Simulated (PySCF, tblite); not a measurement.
**C3H12GaNO: geometry, infrared bands and NMR shifts**

What infrared bands and NMR shifts should C3H12GaNO (`CO[C@@H](C)[GaH2-][NH3+]`) show?

Programs: tblite 0.8.0 and PySCF 2.14.0, with density-fitted response routines of our own. Each step states its level of theory. These are calculated values for one molecule in the gas phase, unless marked as measured. Atoms count from 0, in the outputs and in this text.

### 1 Starting geometry

18 atoms, charge 0, multiplicity 1; geometry from: force field or distance geometry start.

Bonds of the start (Å): C0–O1 1.40, O1–C2 1.38, C2–C3 1.49, C2–Ga4 1.99, Ga4–N5 1.90, C0–H6 1.12, C0–H7 1.09, C0–H8 1.12, C2–H9 1.11, C3–H10 1.13, C3–H11 1.12, C3–H12 1.11, Ga4–H13 1.63, Ga4–H14 1.58, N5–H15 1.06, N5–H16 1.05, N5–H17 1.04.

### 2 Relaxing the molecule with GFN2-xTB

Job settings and geometry (Å):

```
{"job": {"kind": "relax", "xc": "GFN2-xTB", "basis": "xTB"}, "charge": 0, "multiplicity": 1}
C      2.625500     0.298200    -0.280600
O      1.597700    -0.181100     0.534300
C      0.412800    -0.300400    -0.171200
C      0.048100    -1.742000    -0.197900
Ga    -0.909600     0.882900     0.731000
N     -2.661900     0.779500    -0.006000
H      2.300900     1.303100    -0.651000
H      3.547400     0.329800     0.304800
H      2.777900    -0.375000    -1.160600
H      0.609400     0.041500    -1.209800
H     -0.277700    -2.098500    -1.215600
H      0.982200    -2.317800     0.002600
H     -0.668000    -2.052400     0.595900
H     -0.390300     2.411600     0.498600
H     -0.970200     0.588200     2.286400
H     -3.351700     0.389500     0.703600
H     -2.978100     1.762800    -0.189600
H     -2.703200     0.286500    -0.915700
```

Started as:

```
> OMP_NUM_THREADS=1 python probes_run.py task.json out
```

One launch serves the whole session: the jobs run in the order shown.

Output:

```text
step      E/eV     max force
  0    -562.00531    3.054
  1    -562.38680    2.246
  2    -562.54591    1.400
  3    -562.65356    0.705
  4    -562.73011    0.563
  5    -562.77851    0.525
  6    -562.80733    0.363
  7    -562.82850    0.364
  8    -562.84865    0.392
  9    -562.86215    0.333
 10    -562.87388    0.303
 11    -562.88855    0.337
 12    -562.90302    0.314
 13    -562.91429    0.432
 14    -562.92494    0.411
 15    -562.93692    0.250
 16    -562.94771    0.235
 17    -562.95715    0.260
 18    -562.96607    0.338
 19    -562.97564    0.293
 20    -562.98706    0.309
 21    -562.99930    0.280
 22    -563.01225    0.346
 23    -563.02716    0.316
 24    -563.04121    0.320
 25    -563.05161    0.259
 26    -563.05771    0.165
 27    -563.06089    0.165
 28    -563.06342    0.199
 29    -563.06639    0.159
 30    -563.07195    0.146
 31    -563.07487    0.165
 32    -563.08125    0.218
 33    -563.08814    0.235
 34    -563.09810    0.228
 35    -563.10711    0.201
 36    -563.11412    0.188
 37    -563.11947    0.203
 38    -563.12462    0.167
 39    -563.12940    0.178
 40    -563.13380    0.167
 41    -563.13715    0.236
 42    -563.14171    0.197
 43    -563.14608    0.166
 44    -563.15332    0.215
 45    -563.15625    0.180
 46    -563.16146    0.157
 47    -563.16435    0.176
 48    -563.16731    0.182
 49    -563.17010    0.192
 50    -563.17294    0.147
 51    -563.17535    0.104
 52    -563.17657    0.075
 53    -563.17745    0.086
 54    -563.17864    0.074
 55    -563.17987    0.073
 56    -563.18099    0.080
 57    -563.18203    0.073
 58    -563.18323    0.100
 59    -563.18468    0.109
 60    -563.18607    0.100
 61    -563.18729    0.091
 62    -563.18814    0.087
 63    -563.18901    0.085
 64    -563.19023    0.099
 65    -563.19156    0.084
 66    -563.19276    0.097
 67    -563.19388    0.095
 68    -563.19526    0.111
 69    -563.19709    0.115
 70    -563.19885    0.124
 71    -563.19839    0.199
 72    -563.20098    0.078
 73    -563.20165    0.064
 74    -563.20318    0.099
 75    -563.20383    0.113
 76    -563.20479    0.095
 77    -563.20529    0.049
 78    -563.20570    0.067
 79    -563.20617    0.085
 80    -563.20689    0.090
 81    -563.20782    0.082
 82    -563.20873    0.090
 83    -563.20938    0.069
 84    -563.20987    0.052
 85    -563.21040    0.065
 86    -563.21113    0.065
 87    -563.21192    0.079
 88    -563.21263    0.071
 89    -563.21343    0.083
 90    -563.21450    0.101
 91    -563.21583    0.088
 92    -563.21689    0.101
 93    -563.21761    0.056
 94    -563.21809    0.050
 95    -563.21854    0.043
 96    -563.21879    0.030
 97    -563.21895    0.028
 98    -563.21906    0.029
 99    -563.21926    0.030
100    -563.21960    0.035
101    -563.22009    0.042
102    -563.22061    0.056
103    -563.22117    0.054
104    -563.22173    0.058
105    -563.22225    0.046
106    -563.22265    0.047
107    -563.22298    0.050
108    -563.22325    0.041
109    -563.22368    0.044
110    -563.22431    0.045
111    -563.22504    0.056
112    -563.22546    0.048
113    -563.22511    0.201
114    -563.22604    0.045
115    -563.22635    0.034
116    -563.22683    0.027
117    -563.22741    0.042
118    -563.22762    0.044
119    -563.22813    0.059
120    -563.22888    0.078
121    -563.22971    0.112
122    -563.23064    0.113
123    -563.23179    0.100
124    -563.23281    0.119
125    -563.23356    0.109
126    -563.23472    0.159
127    -563.23653    0.070
128    -563.23794    0.129
129    -563.23826    0.166
130    -563.23884    0.074
131    -563.23906    0.033
132    -563.23930    0.045
133    -563.23942    0.030
134    -563.23948    0.026
135    -563.23956    0.022
136    -563.23968    0.024
137    -563.23981    0.029
138    -563.24000    0.037
139    -563.24020    0.033
140    -563.24035    0.019
141    -563.24041    0.013
142    -563.24045    0.012
143    -563.24049    0.016
144    -563.24054    0.017
145    -563.24060    0.019
146    -563.24067    0.023
147    -563.24075    0.026
148    -563.24085    0.031
149    -563.24097    0.032
150    -563.24109    0.025
151    -563.24117    0.022
152    -563.24123    0.017
153    -563.24129    0.024
154    -563.24136    0.022
155    -563.24144    0.025
156    -563.24154    0.029
157    -563.24164    0.027
158    -563.24175    0.025
159    -563.24184    0.018
160    -563.24191    0.014
161    -563.24194    0.013
162    -563.24197    0.012
163    -563.24198    0.010
```

Step by step: (not every step is listed)

| step | energy from step 0 (eV) | largest force (eV/Å) |
| --- | --- | --- |
| 0 | 0.0000 | 3.0545 |
| 1 | -0.3815 | 2.2458 |
| 2 | -0.5406 | 1.3996 |
| 3 | -0.6482 | 0.7047 |
| 4 | -0.7248 | 0.5630 |
| 5 | -0.7732 | 0.5249 |
| 6 | -0.8020 | 0.3630 |
| 7 | -0.8232 | 0.3636 |
| 8 | -0.8433 | 0.3924 |
| 23 | -1.0218 | 0.3156 |
| 38 | -1.1193 | 0.1674 |
| 53 | -1.1721 | 0.0859 |
| 68 | -1.1899 | 0.1107 |
| 83 | -1.2041 | 0.0691 |
| 98 | -1.2138 | 0.0294 |
| 113 | -1.2198 | 0.2011 |
| 128 | -1.2326 | 0.1285 |
| 143 | -1.2352 | 0.0162 |
| 158 | -1.2364 | 0.0255 |
| 159 | -1.2365 | 0.0177 |
| 160 | -1.2366 | 0.0140 |
| 161 | -1.2366 | 0.0127 |
| 162 | -1.2367 | 0.0116 |
| 163 | -1.2367 | 0.0100 |

Distances of close pairs at the start and the end, largest changes first:

| bond | before (Å) | after (Å) | change (Å) |
| --- | --- | --- | --- |
| O1–Ga4 | 2.731 | 2.141 | -0.590 |
| Ga4–N5 | 1.904 | 2.236 | +0.332 |
| Ga4–H13 | 1.631 | 1.542 | -0.089 |
| O1–C2 | 1.384 | 1.470 | +0.086 |
| N5–H15 | 1.064 | 1.018 | -0.046 |
| Ga4–H14 | 1.584 | 1.543 | -0.041 |
| C2–C3 | 1.487 | 1.526 | +0.038 |
| C3–H10 | 1.126 | 1.090 | -0.037 |

The next job starts from the end point, and lists it.

### 3 Harmonic vibrations with GFN2-xTB

Job settings and geometry (Å):

```
{"job": {"kind": "ir", "xc": "GFN2-xTB", "basis": "xTB"}, "charge": 0, "multiplicity": 1}
C      2.654358     0.124588    -0.009630
O      1.301485     0.438454     0.233976
C      0.297799    -0.231717    -0.605991
C      0.288070    -1.741737    -0.389358
Ga    -0.727513     1.029194     0.574794
N     -2.916466     0.885838     0.141108
H      2.884622     0.221636    -1.076967
H      3.257034     0.834778     0.556423
H      2.893644    -0.891200     0.321155
H      0.553183    -0.026892    -1.657696
H     -0.539345    -2.172962    -0.952491
H      1.210672    -2.220481    -0.723643
H      0.141418    -1.960728     0.669173
H     -0.618559     2.539397     0.282642
H     -0.871734     0.576365     2.043189
H     -3.255351    -0.063410     0.283364
H     -3.418318     1.498524     0.779557
H     -3.143758     1.166670    -0.810438
```

Output:

```text
mode    cm-1     km/mol
  1      61.2     11.89
  2      76.6      9.70
  3      95.0      4.28
  4     119.6      0.35
  5     150.0      0.90
  6     162.5     13.23
  7     180.1      2.56
  8     244.5      0.78
  9     266.2     47.62
 10     288.3      0.07
 11     334.2     14.07
 12     361.6     52.17
 13     408.5    116.08
 14     455.4    110.80
 15     544.7     22.83
 16     556.7     64.66
 17     612.0    245.39
 18     704.7    403.89
 19     815.3     51.81
 20     961.6     15.28
 21    1016.2     13.19
 22    1053.4     81.02
 23    1088.2      6.73
 24    1130.7      1.10
 25    1135.1      4.86
 26    1207.0    253.80
 27    1215.9     15.20
 28    1309.4      6.13
 29    1393.1      2.51
 30    1399.8      0.77
 31    1468.5      3.18
 32    1481.5      2.61
 33    1492.8     38.17
 34    1493.1     14.66
 35    1494.6     24.83
 36    1504.4      0.29
 37    1711.3    120.28
 38    1756.8    648.50
 39    2820.8    101.21
 40    2920.5     46.16
 41    2939.3     30.72
 42    2967.5     91.42
 43    2988.3     30.09
 44    3004.8     27.43
 45    3006.8     34.00
 46    3362.1     36.80
 47    3383.6      7.63
 48    3389.9     10.52
```

Which atoms move in the most intense modes:

| cm⁻¹ | km/mol | atoms |
| --- | --- | --- |
| 408 | 116.1 | O1 21 %, H13 13 %, C2 11 %, H15 10 % |
| 455 | 110.8 | H13 17 %, H14 16 %, O1 13 %, C2 13 % |
| 612 | 245.4 | H14 54 %, H13 39 % |
| 705 | 403.9 | H14 48 %, H13 47 % |
| 1207 | 253.8 | H15 27 %, H17 27 %, H16 27 %, N5 15 % |
| 1711 | 120.3 | H14 59 %, H13 40 % |
| 1757 | 648.5 | H13 58 %, H14 40 % |
| 2821 | 101.2 | H9 93 % |

### 4 Nuclear shieldings: PBE0/pcSseg-1

Same as in step 3 but for these lines:

```diff
@@ -1,2 +1,2 @@
-{"job": {"kind": "ir", "xc": "GFN2-xTB", "basis": "xTB"}, "charge": 0, "multiplicity": 1}
+{"job": {"kind": "nmr", "xc": "PBE0", "basis": "pcSseg-1"}, "charge": 0, "multiplicity": 1}
 C      2.654358     0.124588    -0.009630
```

With the program's defaults for keys left out, this is: GIAO PBE0/pcSseg-1 NMR shielding, non-relativistic, gas phase.

Output:

```text
coarse grid: 62920 points
cycle   1  E = -2175.4335552784  dE = -1.987e-01  |g| = 1.064e+00  |ddm| = 3.618e+00
cycle   2  E = -2175.3395013494  dE =  9.405e-02  |g| = 1.303e+00  |ddm| = 1.440e+00
cycle   3  E = -2175.5517433401  dE = -2.122e-01  |g| = 1.828e-01  |ddm| = 9.693e-01
cycle   4  E = -2175.5569068111  dE = -5.163e-03  |g| = 7.036e-02  |ddm| = 1.449e-01
cycle   5  E = -2175.5575995818  dE = -6.928e-04  |g| = 1.253e-02  |ddm| = 5.371e-02
cycle   6  E = -2175.5576298580  dE = -3.028e-05  |g| = 2.448e-03  |ddm| = 1.291e-02
cycle   7  E = -2175.5576311540  dE = -1.296e-06  |g| = 8.218e-04  |ddm| = 2.426e-03
final grid: 133584 points
cycle   8  E = -2175.5576858169  dE =  3.827e-08  |g| = 9.994e-04  |ddm| = 1.974e-03
cycle   9  E = -2175.5576856566  dE =  1.603e-07  |g| = 1.293e-03  |ddm| = 1.943e-03
cycle  10  E = -2175.5576860579  dE = -4.013e-07  |g| = 6.679e-05  |ddm| = 1.095e-03
cycle  11  E = -2175.5576860590  dE = -1.045e-09  |g| = 1.081e-05  |ddm| = 6.278e-05
cycle  12  E = -2175.5576860590  dE = -2.956e-11  |g| = 2.380e-06  |ddm| = 1.080e-05
converged SCF energy = -2175.5576860590

GIAO shielding tensors (ppm)
atom      isotropic    diamagn.    paramagn.     s11        s22        s33       span
  0 C      127.959     242.625    -114.667     84.731    114.974    184.171     99.440
  1 O      316.447     403.739     -87.292    265.791    322.343    361.209     95.418
  2 C      110.216     252.388    -142.171     76.003     86.835    167.812     91.809
  3 C      166.214     249.028     -82.814    148.239    165.564    184.839     36.600
  4 Ga    1589.685    2639.107   -1049.422   1412.264   1560.172   1796.620    384.357
  5 N      235.825     316.094     -80.269    226.497    235.467    245.509     19.012
  6 H       28.950      29.568      -0.618     25.193     26.091     35.565     10.372
  7 H       27.919      28.846      -0.927     23.476     25.482     34.800     11.324
  8 H       27.758      29.679      -1.920     23.207     25.691     34.376     11.169
  9 H       28.335      34.207      -5.872     24.752     28.758     31.494      6.742
 10 H       30.529      31.074      -0.545     26.488     28.504     36.594     10.105
 11 H       29.508      30.935      -1.426     24.752     28.225     35.548     10.796
 12 H       30.276      31.796      -1.520     25.907     29.563     35.357      9.450
 13 H       27.802      30.672      -2.869     20.545     24.079     38.782     18.237
 14 H       27.884      31.021      -3.137     21.069     24.488     38.096     17.027
 15 H       30.092      29.994       0.098     23.661     27.199     39.416     15.755
 16 H       30.212      28.041       2.171     23.978     26.092     40.566     16.588
 17 H       30.147      29.396       0.752     24.034     26.434     39.974     15.940
```

It took 50 s on 1 thread of Arm Neoverse V1, shared host; peak memory 0.97 GiB.

The references, computed at this level on geometries of the same kind, shield at (ppm): 1H TMS 31.72, 13C TMS 186.9, 15N NH3 267.7, 17O H2O 336.1. Their shielding less the atom's gives the shift. The references are single molecules in the gas phase, so shifts against H2O, NH3, PH3, H3PO4 or CFCl3 are not on the usual liquid scales and can be off by tens of ppm. Atoms listed in one row are averaged.

| atoms | environment | σ (ppm) | δ (ppm) |
| --- | --- | --- | --- |
| C2 | sp3 CH bonded to Ga and O | 110.2 | 76.7 |
| C0 | methyl carbon bonded to O | 128.0 | 59.0 |
| C3 | methyl carbon | 166.2 | 20.7 |
| H13 |  | 27.80 | 3.91 |
| H14 |  | 27.88 | 3.83 |
| H6, H7, H8 | hydrogen on a methyl carbon bonded to O | 28.21 | 3.51 |
| H9 | hydrogen on an sp3 CH bonded to Ga and O | 28.33 | 3.38 |
| H10, H11, H12 | hydrogen on a methyl carbon | 30.10 | 1.61 |
| H15, H16, H17 | hydrogen on a donor nitrogen of a Lewis adduct | 30.15 | 1.57 |
| O1 |  | 316.4 | 19.6 |
| Ga4 |  | 1590 | – |
| N5 | donor nitrogen of a Lewis adduct | 235.8 | 31.9 |

Charges from the same density, by scheme (e):

| atoms | Mulliken | IAO | Hirshfeld | ESP fit |
| --- | --- | --- | --- | --- |
| C0 | 0.01 | -0.20 | -0.04 | -0.27 |
| O1 | -0.60 | -0.36 | -0.12 | -0.15 |
| C2 | -0.34 | -0.21 | -0.09 | -0.12 |
| C3 | -0.22 | -0.42 | -0.14 | -0.11 |
| Ga4 | 0.61 | 0.40 | 0.25 | 0.38 |
| N5 | -0.48 | -0.60 | -0.18 | -0.61 |

Mayer bond orders: C0–O1 0.91, O1–C2 0.76, C2–C3 1.03, C2–Ga4 0.66, Ga4–N5 0.27.

Orbitals, density, ELF and potential are computed afterwards from the orbital file.

Frontier orbitals at PBE0/pcSseg-1, with the share of their density that lies nearest to each atom:

| orbital | energy (eV) | lies on |
| --- | --- | --- |
| HOMO | -6.49 | C2 43 %; Ga4 14 %; O1 9 % |
| LUMO | 0.45 | H15, H16, H17 about 24 % each; N5 9 % |

ELF in a plane through or near 9 of the atoms.

Ten even steps from ' ' (0.00) to '@' (1.00):
```
                                                        
                                                        
                                ....                    
                            ==%%@@@@##::                
            ++@@%%::        **@@@@@@@@##..              
          --@@@@@@==        ==@@@@@@@@++                
          --%%@@@@++..++**....--==##++..    ..          
            ==%%##==++%%%%::  ::--..::  ..**%%**        
            ::--##--%%++**::..**##::::####@@@@@@--      
          ..**%%##====####++**......##@@..%%%%##..      
          ::##%%**..  ----++%%##::..**%%--##++::        
            --::    ..++@@%%**++..  ::##@@@@++..        
                ++@@@@**::++::        %%@@@@++          
              --@@@@@@##==####::      ==%%**..          
              ++@@@@@@**%%@@@@@@                        
              ..**%%**::%%@@@@@@..                      
                        ==%%%%==                        
                                                        
                                                        
                                                        
```
The map spans 12.7 Å across and 10.0 Å up, centred on the molecule. Atoms in the plane (x, y in Å): C0 (-2.5, 0.9), O1 (-1.1, 0.8), C3 (-0.8, -1.6), Ga4 (1.0, 0.9), N5 (3.0, 0.0), H10 (-0.2, -2.4), H11 (-1.8, -1.9), H15 (3.1, -0.9), H16 (3.8, 0.6).

On the surface of density 0.002 e/bohr³ the electrostatic potential runs from -1.48 V near O1 to 2.14 V near H15.

### 5 Summary of results

| quantity | value |
| --- | --- |
| strongest single infrared mode (GFN2-xTB) | 1757 cm⁻¹, 648 km/mol |
| zero-point energy (GFN2-xTB) | 89.4 kcal/mol |
| 13C shifts against TMS (PBE0/pcSseg-1) | 76.7, 59.0, 20.7 ppm |
| 1H shifts against TMS (PBE0/pcSseg-1, means over atoms taken as alike) | 3.91, 3.83, 3.51, 3.38, 1.61, 1.57 ppm |
| 17O shifts against H2O (PBE0/pcSseg-1) | 19.6 ppm |
| 15N shifts against NH3 (PBE0/pcSseg-1) | 31.9 ppm |
| shieldings of Ga (PBE0/pcSseg-1) | Ga4 1589.7 ppm |
| surface potential, least and greatest | -1.48 V and 2.14 V |

In words: The optimisation took 163 steps and gained 1.237 eV; among the close pairs (by a distance rule), O1–Ga4 changed most, from 2.731 to 2.141 Å. No mode is imaginary among the 48: a minimum at this level. The strongest single mode, at 1757 cm⁻¹, moves mainly H13 and H14. Unscaled tight-binding wavenumbers are off by several per cent, some by more. Its intensities can rank the bands wrongly. The most deshielded carbon is C2 (sp3 CH bonded to Ga and O), at 76.7 ppm: pulled downfield by the heteroatom. At PBE0/pcSseg-1: The widest tensor belongs to Ga4: span 384 ppm, with a paramagnetic part of -1049 ppm. Spin-orbit coupling is left out, which matters for shieldings and couplings at and beside the heavy atoms.
